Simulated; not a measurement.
# YSi: the cost of one run

Program: an electronic-structure code. Level of theory: DFT PBE, scalar-relativistic, plane waves, PAW. These are calculated values, not measurements.

### 1 Starting point

The structure is orthorhombic, space group Cmcm (No. 63). Conventional cell: a = 4.287 Å, b = 10.568 Å, c = 3.834 Å, α = 90.00°, β = 90.00°, γ = 90.00°. Y (site symmetry m2m) has 7 Si at 2.96 to 3.13 Å as nearest neighbours. Si (site symmetry m2m) has 2 Si at 2.49 Å and 7 Y at 2.96 to 3.13 Å as nearest neighbours.

Coordinates:

```cif
data_structure
_symmetry_space_group_name_H-M 'Cmcm'
_symmetry_Int_Tables_number 63
_cell_length_a 4.2866
_cell_length_b 10.5675
_cell_length_c 3.8337
_cell_angle_alpha 90.000
_cell_angle_beta 90.000
_cell_angle_gamma 90.000
_cell_volume 173.66
loop_
_atom_site_label
_atom_site_type_symbol
_atom_site_symmetry_multiplicity
_atom_site_Wyckoff_symbol
_atom_site_fract_x
_atom_site_fract_y
_atom_site_fract_z
_atom_site_occupancy
Y1 Y 4 c 0.50000 0.35937 0.75000 1
Si1 Si 4 c 0.50000 0.07552 0.75000 1
```

The structure comes from the Materials Project (structure only).

### 2 A random distortion, cell strained

Against the listed cell: strain xx, yy, zz, yz, xz, xy = -4.1, -2.1, -4.6, -0.1, +0.3, +2.0 %; atoms moved by 0.06 Å root mean square, at most 0.08 Å.

Contents of input.yaml:

```yaml
crystal:
  lattice:
    - [1.9487837945, -5.1300014353, 0.0120705843]
    - [2.1601347476, 5.2157333959, 0.0004462819]
    - [0.0111942724, -0.0042170204, 3.657881861]
  atoms:
    - { symbol: "Y", position: [0.1460557036, 0.8583160616, 0.2519694] }
    - { symbol: "Y", position: [0.8546996162, 0.1473486281, 0.7580523679] }
    - { symbol: Si, position: [0.4282046378, 0.5658699174, 0.2405442716] }
    - { symbol: Si, position: [0.5710423752, 0.4284677258, 0.7494313521] }
basis:
  ecutwfc: 420
kpoints:
  mp_grid: { grid: [10, 10, 10] }
hamiltonian:
  xc: pbe
scf:
  occupations: { method: gaussian, width: 0.1 }
output:
  forces: true
  stress: true
  eigenvalues: true
```

Run with:

```console
$ dft run input.yaml --threads 1 --pin off --max-ram 1331MiB --backend cpu --events-out ev --progress --plain --runs-dir out
```

Q: Estimate wall time and peak memory on 1 thread of an x86-64 CPU, shared host.

About 2.1 min, with a peak of 0.87 GiB.
